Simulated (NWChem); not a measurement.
```tsv
	SMILES	formula	geometry optimised at
A	B(C)(OC)C	C3H9BO	PBE-D3(BJ)/def2-SVP
B	CNC[SiH3]	C2H9NSi	PBE-D3(BJ)/def2-SVP
C	BCl	BH2Cl	PBE0-D3(BJ)/def2-TZVP
D	O=S(F)F	SOF2	PBE0/def2-SVP
```

Question: Rank by vertical ionisation energy (ΔSCF), lowest first, as NWChem gives it at PBE/6-31+G*. Flexible species stand in one conformer each, which need not be the lowest.

Answer: B (8.11 eV), A (9.73 eV), C (11.10 eV), D (12.37 eV)
